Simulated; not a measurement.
# InH₂+ (singlet): trial inputs and their diagnosis at angle H2–In1–H3 = 180.0°

1 input is run for InH₂+ (singlet) as typed; the log has to tell whether the result can be used and what must change.

Method: the settings change from run to run; program: unnamed code, Gaussian basis.

18 further runs of the same task are left out: 6 for a known fault of the program, 9 that didn't finish, 3 set aside as unsound or not needed.

### Step 1. What is computed

The geometry derives from a PBE0/def2-TZVP stationary point (not a proven minimum). One angle is set to the value named; bond lengths are kept. No spin-orbit coupling is included. Elements past krypton take def2 core potentials.

3 atoms, charge 1, spin multiplicity 1.

Atoms are counted from 1 here; the program's logs count them from 0.

Bond lengths: In1–H2 1.665 Å, In1–H3 1.665 Å. Angles: H2–In1–H3 180.0°.

As a file:

```xyz
3

In    0.00000    0.00000    0.00000
H     0.00000    0.00000   -1.66540
H     0.00000    0.00000    1.66540
```

### Step 2. Input 1

The input, in.yaml:

```yaml
crystal:
  periodic: [false, false, false]
  atoms:
    - {symbol: In, position_ang: [0.000000, 0.000000, 0.000000]}
    - {symbol: H, position_ang: [0.000000, 0.000000, -1.665400]}
    - {symbol: H, position_ang: [0.000000, 0.000000, 1.665400]}
basis:
  gaussian: {orbitals: def2-SVP}
total_charge: 1
correlation: {method: fic_mrcisd_q, electrons: outside_noble_gas, active_space: {window: {electrons: 4, orbitals: 5}}}
accuracy: high
scf: {max_iter: 3}
```

The run is started by

```sh
> dft run in.yaml --threads 1 --pin off --events-out ev --progress --plain --max-ram 2393MiB
```

Standard output:

```text
Error: invalid value for `basis.gaussian`: such a run doesn't read scf.max_iter; remove what it names
```

Run time: 0.03 s. Hardware: 1 thread of AMD EPYC 9R45, shared host.

Diagnosis: The run was refused. The input holds a key that the program doesn't read here. Cure: remove it or spell it as the reference does.

### Step 3. How the runs ended

```csv
input,level,ended,cause,time
1,"MRCISD+Q(4,5)/def2-SVP",refused,the input holds a key that the program doesn't read here,0.03 s
```

1 refused.
